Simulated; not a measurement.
# Np⁶²⁺ in [Ar] 3d10 4s2 4p1: an all-electron calculation

The task here is to estimate one member of a computed series from the others.

Method: scalar-relativistic Kohn-Sham, BLYP, spin-polarised, spherical densities, point nucleus; open shells are filled with parallel spins first. Code: a radial shooting solver on a logarithmic mesh, Libxc functionals.

## The atom as given

* element: neptunium (Z = 93)
* charge: +62
* electrons: 31
* configuration: [Ar] 3d10 4s2 4p1

Outer shells as boxes (Hund's rule):

Np⁶²⁺
```
[Ar] core
3d [↑↓][↑↓][↑↓][↑↓][↑↓]
4s [↑↓]
4p [↑ ][  ][  ]
```

Set-up of the first run:

Input:

```text
Z 93
configuration [Ar] 3d10 4s2 4p1
relativity scalar-relativistic
functional b88,lyp
spin polarised
nucleus point
c 137.035999084
```

Steps of the session up to this table: Self-consistent calculation.

One of the session's tables, all rows but one given; the rest of the session is left out.

From the orbitals of this run (lengths in bohr): The rows 1s up and 1s down agree to the last digit and may rest on the same set-up.

| level | <r> | outermost maximum (interpolated) | 90 % within | nodes |
| --- | --- | --- | --- | --- |
| 1s up | 0.01341 | 0.00795 | 0.0249 | 0 |
| 1s down | 0.01341 | 0.00795 | 0.0249 | 0 |
| 2s up | 0.05622 | 0.0474 | 0.0879 | 1 |
| 2s down | 0.05622 | 0.0474 | 0.0879 | 1 |
| 2p up | 0.05255 | 0.0406 | 0.0860 | 0 |
| 2p down | 0.05255 | 0.0406 | 0.0860 | 0 |
| 3s up | 0.1429 | 0.133 | 0.209 | 2 |
| 3s down | 0.1429 | 0.133 | 0.209 | 2 |
| 3p up | 0.1464 | 0.136 | 0.218 | 1 |
| 3p down | 0.1464 | 0.136 | 0.218 | 1 |
| 3d up | 0.1324 | 0.110 | 0.204 | 0 |
| 3d down | ? | ? | ? | ? |
| 4s up | 0.2816 | 0.280 | 0.398 | 3 |
| 4s down | 0.2815 | 0.279 | 0.398 | 3 |
| 4p up | 0.2937 | 0.293 | 0.418 | 2 |
| 4p down | 0.2937 | 0.293 | 0.419 | 2 |

Estimate the missing values for 3d down.

The run gave: <r>: 0.1324; outermost maximum (interpolated): 0.110; 90 % within: 0.203; nodes: 0.

Limits of these values: Open shells are spherical and high-spin; term and fine-structure splittings are not resolved.

Run time: the run behind this took 0.13 s on one thread (processor not recorded).
